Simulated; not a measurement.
# GeAu: from a guess to a relaxed structure, part 3 of 3

Where does this trial cell of GeAu go when cell and atoms are let free?

DFT PBE, scalar-relativistic, plane waves, PAW.

## (4) Relaxing again on a mesh for the new cell

The input, input.yaml:

```yaml
crystal:
  lattice:
    - [4.1140419327, 0.0, 0.0]
    - [-2.0570209663, 3.5628648259, 0.0]
    - [0.0, 0.0, 2.8933189616]
  atoms:
    - { symbol: Ge, position: [0.0, 0.0, 0.0] }
    - { symbol: Au, position: [0.3333333333, 0.6666666667, 0.5] }
basis:
  ecutwfc: 420
kpoints:
  mp_grid: { grid: [18, 18, 20] }
hamiltonian:
  xc: pbe
scf:
  occupations: { method: gaussian, width: 0.1 }
output:
  forces: true
  stress: true
  eigenvalues: true
  write_density: true
  write_potential: true
  elf: true
  volumetric_format: npy
relax:
  adjacent_minimum: "off"
  f_tol: 0.01
  max_steps: 80
  cell: { stress_tol: 0.05 }
```

Started as:

```console
$ dft run input.yaml --threads 1 --pin off --max-ram 2048MiB --backend cpu --events-out ev --progress --plain --runs-dir out
```

Output:

```text
Warning: RAYON_NUM_THREADS=1 ignored (pool sized by the plan → 1); use --threads N
Engine: dft, aarch64-unknown-linux-gnu
Pseudopotentials: kind: paw
Pseudopotential: Ge, paw, valence charge 14, recommended cutoff 420 eV (normal), Ge.paw
Pseudopotential: Au, paw, valence charge 19, recommended cutoff 420 eV (normal), Au.paw
Functional definition: PBE
  parameter kappa = 0.804
  parameter beta = 0.06672455060314922
  exchange = pbe_x(kappa = kappa, mu = beta*pi^2/3)
  correlation = pbe_c(beta = beta)
Crystal: 2 atoms, lattice volume = 42.410 Å³
Basis set: ecut = 420 eV, 825 PW (Γ), exchange–correlation on 60×60×40 points (8 copies of the dense FFT grid, shifted against one another)
Bands: 21, of which v1, the nominal top of the filled ones, is band 17 counted from 1 (16 counted from 0)
Symmetry: 12 space group operations
Space group: P-6m2 (ITA 187), of the structure as read, at distance tolerance 3.5e-5 Å
k-points: 407 of 6480 (time reversal used)
Non-local potential: Ge, projectors of the file, l = 0: 2, l = 1: 2, l = 2: 3, l = 3: 1
Non-local potential: Au, projectors of the file, l = 0: 3, l = 1: 2, l = 2: 2, l = 3: 1
PAW form: soft (Blöchl's): semilocal exchange-correlation on the pseudo side does not see the compensation charge
PAW one-centre angular grid: Ge, 590 points (default); XC on 64 Gauss nodes
PAW one-centre angular grid: Au, 590 points (default); XC on 64 Gauss nodes
Initial density: superposition of atomic densities (neutral atoms: chi_scale 0, normalization atom), corrected by the library's trained network
Initial wavefunctions: pseudopotential atomic-orbital guess
Functional: x = pbe(κ = 0.804, μ = 0.2195149727645171), c = pbe(β = 0.06672455060314922)
SCF iter   1: F=—  HF=-17444.110267 eV  |F-HF|=—  |Δ(HF+E_count)|=         —  Δρ=2.78e-3  dr2=3.40e-3  ethr=1.77e-3  ⟨swp⟩=5.5  Hψ=34558  notcnv=0
preconditioner: auto → LDOS  [metal: Δε(μ)=0.003 eV  Ē_g=17.883 eV  σ=0.100 eV  W_gap=0.02  n_scr=8 (ndim 8)  ℏωp=28.5 eV  f_vac=0.058  D(μ)=0.89/eV (n_scr^D=6)  β→1.0]
SCF iter   2: F=—  HF=-17444.111007 eV  |F-HF|=—  |Δ(HF+E_count)|=   7.40e-4  Δρ=1.30e-3  dr2=6.38e-4  ethr=1.03e-5  ⟨swp⟩=2.0  Hψ=14854  notcnv=0
SCF iter   3: F=—  HF=-17444.110886 eV  |F-HF|=—  |Δ(HF+E_count)|=   1.21e-4  Δρ=5.30e-4  dr2=1.26e-4  ethr=1.93e-6  ⟨swp⟩=2.0  Hψ=14711  notcnv=0  defer=3
SCF iter   4: F=—  HF=-17444.110855 eV  |F-HF|=—  |Δ(HF+E_count)|=   3.14e-5  Δρ=1.38e-4  dr2=9.94e-6  ethr=3.82e-7  ⟨swp⟩=2.9  Hψ=15820  notcnv=0  defer=3
SCF iter   5: F=—  HF=-17444.110866 eV  |F-HF|=—  |Δ(HF+E_count)|=   1.10e-5  Δρ=2.35e-5  dr2=1.56e-7  ethr=3.01e-8  ⟨swp⟩=2.7  Hψ=13965  notcnv=0  defer=3
SCF iter   6: F=-17444.110865 eV  HF=-17444.110865 eV  |F-HF|=4.61e-9  |Δ(HF+E_count)|=   8.99e-8  Δρ=4.65e-6  dr2=5.64e-9  ethr=3.03e-10  ⟨swp⟩=9.6  Hψ=55624  notcnv=0
SCF 1 converged in 6 iterations: F = -17444.110865 eV  dr2 = 5.64e-9
relax step   1: F+E_penalty+E_count = -17444.11086546 eV  Δ(F+E_penalty+E_count) = +0.000e0 eV  max|allowed force component| = 3.701e-17 eV/Å  Δτ_max = 0.0000 Å  P = -0.005 GPa  Ω = 42.410 Å³  (6 SCF iters, dr2 threshold 1.00e-7 eV, accepted)
Crystal: 2 atoms, lattice volume = 42.422 Å³
Initial density: handed on by an earlier stage of this run
Initial wavefunctions: those handed on with the density
iter 1 solved again at ethr=1.63e-7 eV; its pass at ethr=3.10e-3 eV (dr2=5.37e-5 eV) is discarded
SCF iter   1: F=—  HF=-17444.111007 eV  |F-HF|=—  |Δ(HF+E_count)|=         —  Δρ=2.10e-4  dr2=1.17e-5  ethr=1.63e-7  ⟨swp⟩=2.6  Hψ=44293  notcnv=0
preconditioner: auto → LDOS  [metal: Δε(μ)=0.022 eV  Ē_g=17.875 eV  σ=0.100 eV  W_gap=0.12  n_scr=8 (ndim 8)  ℏωp=28.5 eV  f_vac=0.061  D(μ)=0.90/eV (n_scr^D=6)  β→1.0]
SCF iter   2: F=—  HF=-17444.111018 eV  |F-HF|=—  |Δ(HF+E_count)|=   1.10e-5  Δρ=5.87e-5  dr2=1.35e-6  ethr=3.54e-8  ⟨swp⟩=2.0  Hψ=14626  notcnv=0
SCF iter   3: F=—  HF=-17444.111017 eV  |F-HF|=—  |Δ(HF+E_count)|=   4.47e-7  Δρ=1.84e-5  dr2=1.39e-7  ethr=4.10e-9  ⟨swp⟩=2.0  Hψ=14849  notcnv=0
SCF iter   4: F=-17444.111017 eV  HF=-17444.111017 eV  |F-HF|=1.33e-8  |Δ(HF+E_count)|=   2.13e-8  Δρ=6.82e-6  dr2=1.82e-8  ethr=3.40e-10  ⟨swp⟩=8.3  Hψ=50264  notcnv=0
SCF 2 converged in 4 iterations: F = -17444.111017 eV  dr2 = 1.82e-8
relax step   2: F+E_penalty+E_count = -17444.11101725 eV  Δ(F+E_penalty+E_count) = -1.518e-4 eV  max|allowed force component| = 1.388e-17 eV/Å  Δτ_max = 0.0000 Å  P = +0.023 GPa  Ω = 42.422 Å³  energy of the carried Pulay correction = -1.912e-6 eV  (4 SCF iters, dr2 threshold 1.12e-7 eV, accepted)
Crystal: 2 atoms, lattice volume = 42.522 Å³
iter 1 solved again at ethr=3.54e-7 eV; its pass at ethr=3.10e-3 eV (dr2=1.17e-4 eV) is discarded
SCF iter   1: F=—  HF=-17444.111044 eV  |F-HF|=—  |Δ(HF+E_count)|=         —  Δρ=3.73e-4  dr2=7.49e-5  ethr=3.54e-7  ⟨swp⟩=2.6  Hψ=43624  notcnv=0
preconditioner: auto → LDOS  [metal: Δε(μ)=0.024 eV  Ē_g=17.865 eV  σ=0.100 eV  W_gap=0.14  n_scr=8 (ndim 8)  ℏωp=28.5 eV  f_vac=0.061  D(μ)=0.89/eV (n_scr^D=6)  β→1.0]
SCF iter   2: F=—  HF=-17444.111046 eV  |F-HF|=—  |Δ(HF+E_count)|=   2.59e-6  Δρ=2.15e-4  dr2=1.73e-5  ethr=2.27e-7  ⟨swp⟩=2.0  Hψ=11594  notcnv=0
SCF iter   3: F=—  HF=-17444.111039 eV  |F-HF|=—  |Δ(HF+E_count)|=   6.94e-6  Δρ=6.74e-5  dr2=2.23e-6  ethr=5.25e-8  ⟨swp⟩=2.0  Hψ=15227  notcnv=0
SCF iter   4: F=—  HF=-17444.111039 eV  |F-HF|=—  |Δ(HF+E_count)|=   5.58e-7  Δρ=1.30e-5  dr2=7.81e-8  ethr=6.76e-9  ⟨swp⟩=2.0  Hψ=10760  notcnv=0
SCF iter   5: F=-17444.111039 eV  HF=-17444.111039 eV  |F-HF|=0.00e0  |Δ(HF+E_count)|=   1.09e-8  Δρ=1.45e-6  dr2=9.60e-10  ethr=5.59e-11  ⟨swp⟩=7.8  Hψ=46228  notcnv=0
SCF 3 converged in 5 iterations: F = -17444.111039 eV  dr2 = 9.60e-10
relax step   3: F+E_penalty+E_count = -17444.11103888 eV  Δ(F+E_penalty+E_count) = -2.163e-5 eV  max|allowed force component| = 1.156e-17 eV/Å  Δτ_max = 0.0000 Å  P = -0.084 GPa  Ω = 42.522 Å³  energy of the carried Pulay correction = -2.461e-5 eV  (5 SCF iters, dr2 threshold 1.85e-8 eV, accepted)
Crystal: 2 atoms, lattice volume = 42.443 Å³
iter 1 solved again at ethr=1.00e-7 eV; its pass at ethr=3.10e-3 eV (dr2=3.31e-5 eV) is discarded
SCF iter   1: F=—  HF=-17444.111065 eV  |F-HF|=—  |Δ(HF+E_count)|=         —  Δρ=2.28e-4  dr2=4.36e-5  ethr=1.00e-7  ⟨swp⟩=2.3  Hψ=42876  notcnv=0
preconditioner: auto → LDOS  [metal: Δε(μ)=0.019 eV  Ē_g=17.876 eV  σ=0.100 eV  W_gap=0.11  n_scr=8 (ndim 8)  ℏωp=28.5 eV  f_vac=0.061  D(μ)=0.89/eV (n_scr^D=6)  β→1.0]
SCF iter   2: F=—  HF=-17444.111075 eV  |F-HF|=—  |Δ(HF+E_count)|=   9.74e-6  Δρ=1.64e-4  dr2=1.05e-5  ethr=1.00e-7  ⟨swp⟩=2.0  Hψ=11245  notcnv=0
SCF iter   3: F=—  HF=-17444.111069 eV  |F-HF|=—  |Δ(HF+E_count)|=   6.37e-6  Δρ=4.28e-5  dr2=9.87e-7  ethr=3.19e-8  ⟨swp⟩=2.0  Hψ=14844  notcnv=0
SCF iter   4: F=—  HF=-17444.111069 eV  |F-HF|=—  |Δ(HF+E_count)|=   2.45e-7  Δρ=7.01e-6  dr2=2.99e-8  ethr=2.99e-9  ⟨swp⟩=2.0  Hψ=10795  notcnv=0
SCF iter   5: F=-17444.111069 eV  HF=-17444.111069 eV  |F-HF|=5.49e-10  |Δ(HF+E_count)|=   5.26e-9  Δρ=1.15e-6  dr2=3.16e-10  ethr=6.14e-11  ⟨swp⟩=7.1  Hψ=45131  notcnv=0
SCF 4 converged in 5 iterations: F = -17444.111069 eV  dr2 = 3.16e-10
relax step   4: F+E_penalty+E_count = -17444.11106850 eV  Δ(F+E_penalty+E_count) = -2.963e-5 eV  max|allowed force component| = 2.544e-17 eV/Å  Δτ_max = 0.0000 Å  P = +0.049 GPa  Ω = 42.443 Å³  energy of the carried Pulay correction = -5.816e-6 eV  (5 SCF iters, dr2 threshold 2.02e-8 eV, accepted)
Crystal: 2 atoms, lattice volume = 42.467 Å³
iter 1 solved again at ethr=1.34e-8 eV; its pass at ethr=3.10e-3 eV (dr2=4.42e-6 eV) is discarded
SCF iter   1: F=—  HF=-17444.111056 eV  |F-HF|=—  |Δ(HF+E_count)|=         —  Δρ=7.55e-5  dr2=4.52e-6  ethr=1.34e-8  ⟨swp⟩=2.1  Hψ=42758  notcnv=0
preconditioner: auto → LDOS  [metal: Δε(μ)=0.021 eV  Ē_g=17.872 eV  σ=0.100 eV  W_gap=0.12  n_scr=8 (ndim 8)  ℏωp=28.5 eV  f_vac=0.061  D(μ)=0.89/eV (n_scr^D=6)  β→1.0]
SCF iter   2: F=—  HF=-17444.111068 eV  |F-HF|=—  |Δ(HF+E_count)|=   1.24e-5  Δρ=4.96e-5  dr2=9.85e-7  ethr=1.34e-8  ⟨swp⟩=2.0  Hψ=11195  notcnv=0
SCF iter   3: F=—  HF=-17444.111068 eV  |F-HF|=—  |Δ(HF+E_count)|=   2.27e-7  Δρ=1.43e-5  dr2=1.05e-7  ethr=2.99e-9  ⟨swp⟩=2.0  Hψ=14847  notcnv=0
SCF iter   4: F=-17444.111068 eV  HF=-17444.111068 eV  |F-HF|=2.51e-9  |Δ(HF+E_count)|=   2.59e-8  Δρ=2.37e-6  dr2=3.40e-9  ethr=4.16e-11  ⟨swp⟩=6.0  Hψ=50851  notcnv=0
SCF 5 converged in 4 iterations: F = -17444.111068 eV  dr2 = 3.40e-9
relax step   5: F+E_penalty+E_count = -17444.11106785 eV  Δ(F+E_penalty+E_count) = +6.500e-7 eV  max|allowed force component| = 5.782e-17 eV/Å  Δτ_max = 0.0000 Å  P = +0.001 GPa  Ω = 42.467 Å³  energy of the carried Pulay correction = -1.158e-5 eV  (4 SCF iters, dr2 threshold 1.37e-8 eV, accepted)
Initial wavefunctions: pseudopotential atomic-orbital guess (no wavefunctions were taken with the density)
iter 1 solved again at ethr=8.23e-9 eV; its pass at ethr=3.10e-3 eV (dr2=2.72e-6 eV) is discarded
SCF iter   1: F=—  HF=-17444.111065 eV  |F-HF|=—  |Δ(HF+E_count)|=         —  Δρ=8.44e-6  dr2=7.13e-9  ethr=8.23e-9  ⟨swp⟩=4.6  Hψ=62657  notcnv=0
SCF iter   2: F=—  HF=-17444.111079 eV  |F-HF|=—  |Δ(HF+E_count)|=   1.35e-5  Δρ=1.96e-6  dr2=8.21e-10  ethr=2.16e-11  ⟨swp⟩=2.1  Hψ=14924  notcnv=0
SCF iter   3: F=—  HF=-17444.111079 eV  |F-HF|=—  |Δ(HF+E_count)|=  3.17e-10  Δρ=7.47e-7  dr2=2.28e-10  ethr=2.49e-12  ⟨swp⟩=2.0  Hψ=14915  notcnv=0
SCF iter   4: F=-17444.111079 eV  HF=-17444.111079 eV  |F-HF|=1.09e-11  |Δ(HF+E_count)|=  1.27e-10  Δρ=2.01e-7  dr2=1.63e-11  ethr=1.00e-12  ⟨swp⟩=4.4  Hψ=40229  notcnv=0
SCF 6 converged in 4 iterations: F = -17444.111079 eV  dr2 = 1.63e-11
relax step   6: F+E_penalty+E_count = -17444.11107868 eV  Δ(F+E_penalty+E_count) = -1.082e-5 eV  max|allowed force component| = 4.395e-17 eV/Å  Δτ_max = 0.0000 Å  P = +0.000 GPa  Ω = 42.467 Å³  stress off target by 1.68e-3 GPa  SCF on the basis re-selected at this cell (its energy is not comparable with the rows above)  (4 SCF iters)
basis re-selected at this cell: Δ(F+E_penalty+E_count) = -1.082e-5 eV, ΔP = -0.000 GPa vs the last step (what re-selecting the basis moved, of the pressure what is left beyond the Pulay correction that the steps carried, after the strain that the cell walked since its last selection, with what the two solves' SCF thresholds leave and, on support functions, any second-order correction that the steps lacked; it is no measure of the basis error at this ecutwfc). This SCF's stress stands 1.68e-3 GPa from its target on what of the cell is left free (relax.cell.stress_tol is 5.00e-2 GPa) and its largest allowed force component is 4.39e-17 eV/Å (relax.f_tol is 1.00e-2 eV/Å): within both
SCF converged after 4 iterations
Free energy (F): -17444.111079 eV
Harris-Foulkes:  -17444.111079 eV  (|F-HF|=1.09e-11)
Internal energy: -17444.106631 eV  (E = F + TS)
E sigma→0 (E₀):  -17444.108855 eV
Entropy (-TS):   -0.004448 eV (-2.224 meV/atom)
Fermi energy:    12.513320 eV
--- Per-component energies (eV) ---
  E_band       = -457.313162
  E_kinetic    = 714.088307
  E_local      = -4634.054900  (includes V_loc(G=0)·N_el)
  E_nonlocal   = 488.635952
  E_hartree    = 1990.944354
  E_xc         = -303.223501
  E_vxc        = -339.214219  (∫ρ·V_xc dr)
  E_paw        = -11723.209232  (= ΣΔE_a)
  E_vpaw       = -668.658711  (= ΣTr[D̂ρ^β])
  E_aug_tail   = 0.001740  (compensation charges beyond the density's cutoff)
  E_ewald      = -3977.289351
  E_smearing   = -0.004448  (= −TS)
  E_closure    = -0.000000  (closes the sum)
  Σ components = -17444.111079   (vs F -17444.111079, Δ=0.00e0)
--- Forces (eV/Å), atoms counted from 1 ---
  atom   1  Ge    -0.00000000     0.00000000     0.00000000
  atom   2  Au    -0.00000000    -0.00000000     0.00000000
  max |Σ_I F_I| component: 1.34e-16 eV/Å
--- Stress (GPa, compression-positive) ---
       -0.000240       0.000000       0.000000
        0.000000      -0.000240       0.000000
        0.000000       0.000000       0.001681
  P = ⅓ Tr σ = 0.0004 GPa (0.004 kbar)
--- Band table (eV; the first three rows and the last of 407) ---
  k-point 0: bands = ["-93.2033", "-44.6270", "-44.6270", "-44.6111", "-12.2311", "-12.1602", "-12.1602", "-12.1412", "-12.1412", "1.2330", "6.6501", "7.3547", "7.3547", "9.1035", "9.1035", "13.8890", "14.1160", "14.1160", "18.4964", "18.4964", "18.5161"]
  k-point 1: bands = ["-93.2032", "-44.6267", "-44.6267", "-44.6140", "-12.2280", "-12.1601", "-12.1601", "-12.1423", "-12.1423", "1.2819", "6.7035", "7.3713", "7.3713", "9.0432", "9.0432", "13.8908", "14.1854", "14.1854", "18.0356", "18.5362", "18.5362"]
  k-point 2: bands = ["-93.2029", "-44.6260", "-44.6260", "-44.6224", "-12.2191", "-12.1599", "-12.1599", "-12.1456", "-12.1456", "1.4279", "6.8589", "7.4194", "7.4194", "8.8780", "8.8780", "13.8767", "14.3762", "14.3762", "17.0469", "18.6570", "18.6570"]
  k-point 406: bands = ["-93.1991", "-44.7289", "-44.6175", "-44.6175", "-12.1894", "-12.1868", "-12.1537", "-12.1532", "-12.1027", "4.8259", "6.6157", "7.2259", "8.4844", "9.1616", "10.2384", "11.0345", "11.2238", "13.9392", "15.4801", "15.6124", "21.5397"]
--- Relaxed structure (5 steps of the walk, 5 accepted, 1 SCFs on fresh bases) ---
  F+E_penalty+E_count = -17444.11107868 eV   max|allowed force component| = 4.395e-17 eV/Å   (the final SCF, on the basis selected at the relaxed cell)
  cell:  # Å, volume = 42.4665 Å³
    - [4.126247619022169, -2.8953161980157954e-11, 0.0]
    - [-2.0631238094860103, 3.5734352603927286, 0.0]
    - [0.0, 0.0, 2.880088075627126]
  atoms:
    - { symbol: Ge, position: [3.0814879110195774e-33, -2.7755575615628907e-17, 0.0] }
    - { symbol: Au, position: [0.33333333333333315, 0.6666666666666664, 0.4999999999999999] }
```

It took 3.6 min on 1 thread of Arm Neoverse V1, shared host; peak memory 0.64 GiB.

The steps of the relaxation:

```csv
step,energy from step 1 (eV/cell),largest force component (eV/Å),pressure (GPa),volume (Å³)
1,0.0000,0.0000,-0.01,42.41
2,-0.0002,0.0000,0.02,42.42
3,-0.0002,0.0000,-0.08,42.52
4,-0.0002,0.0000,0.05,42.44
5,-0.0002,0.0000,0.00,42.47
6,-0.0002,0.0000,0.00,42.47
```

Step 1 is the start. Step 6 repeats the geometry before it on a plane-wave basis chosen anew for that cell, so its energy need not be comparable with the rows above.

|  | before | after | change |
| --- | --- | --- | --- |
| a (Å) | 4.114 | 4.126 | +0.3 % |
| b (Å) | 4.114 | 4.126 | +0.3 % |
| c (Å) | 2.893 | 2.880 | -0.5 % |
| volume (Å³/atom) | 21.20 | 21.23 | +0.1 % |
| shortest distance (Å) | 2.781 | 2.784 | +0.1 % |
| space group (0.01 Å) | P-6m2 | P-6m2 | same |

Forces and stress were held to the start's 12 operations: a distortion of lower symmetry was not tested.

Density in a lattice plane of the grid's cell (edges 4.13 and 2.88 Å, at 0.667 of the third edge), which holds Au.

Ten even steps from '0' (0.09 e/Å³) to '9' (14.56 e/Å³):
```
000000000000000000000000
000000000000000000000000
000000011100000000000000
000001233321000000000000
000013456543100000000000
000124688864210000000000
000124799974210000000000
000124688864210000000000
000013456543100000000000
000001233321000000000000
000000011100000000000000
000000000000000000000000
000000000000000000000000
000000000000000000000000
```
Columns run along the first of these edges and rows up along the second, over one cell in 24 and 14 even steps from the bottom left corner. Atoms in the plane (fractional): Au at (0.33, 0.50).

ELF in the same plane.

Values, 8 rows by 12 columns:
```
0.31 0.27 0.25 0.27 0.29 0.27 0.25 0.27 0.31 0.37 0.39 0.37
0.27 0.28 0.35 0.45 0.50 0.45 0.35 0.28 0.27 0.29 0.31 0.29
0.25 0.32 0.47 0.59 0.66 0.59 0.48 0.32 0.25 0.21 0.20 0.21
0.25 0.35 0.52 0.65 0.78 0.65 0.52 0.35 0.25 0.18 0.16 0.18
0.25 0.32 0.47 0.59 0.66 0.59 0.48 0.32 0.25 0.21 0.20 0.21
0.27 0.28 0.35 0.45 0.50 0.45 0.35 0.28 0.27 0.29 0.31 0.29
0.31 0.27 0.25 0.27 0.29 0.27 0.25 0.27 0.31 0.37 0.39 0.37
0.35 0.27 0.24 0.23 0.23 0.23 0.24 0.27 0.35 0.39 0.40 0.39
```
Columns run along the first of these edges and rows up along the second, over one cell in 12 and 8 even steps from the bottom left corner. Atoms in the plane (fractional): Au at (0.33, 0.50).

Both are smooth fields of the valence electrons: close to the nuclei they are not physical.

## (5) Results

This closing draws on all 3 parts. Changes of volume or cell count from the first structure of part 1.

| quantity | value |
| --- | --- |
| symmetry at the end (tolerance 0.05 Å) | space group P-6m2 (No. 187) |
| conventional cell | a = 4.126 Å, b = 4.126 Å, c = 2.880 Å, α = 90.00°, β = 90.00°, γ = 120.00° |
| volume | 21.23 Å³/atom |
| energy over the elements | +0.10 eV/atom |
| gap on the mesh | none (metal) |

In words: The space group P-6m2 (No. 187) is kept, and the volume per atom grows by 12.6 % from the first guess. The formation energy is positive, so the separate elements lie lower. No finished test with a distortion of lower symmetry is shown, so the end may be a saddle point. The runs treat Au without spin-orbit coupling.
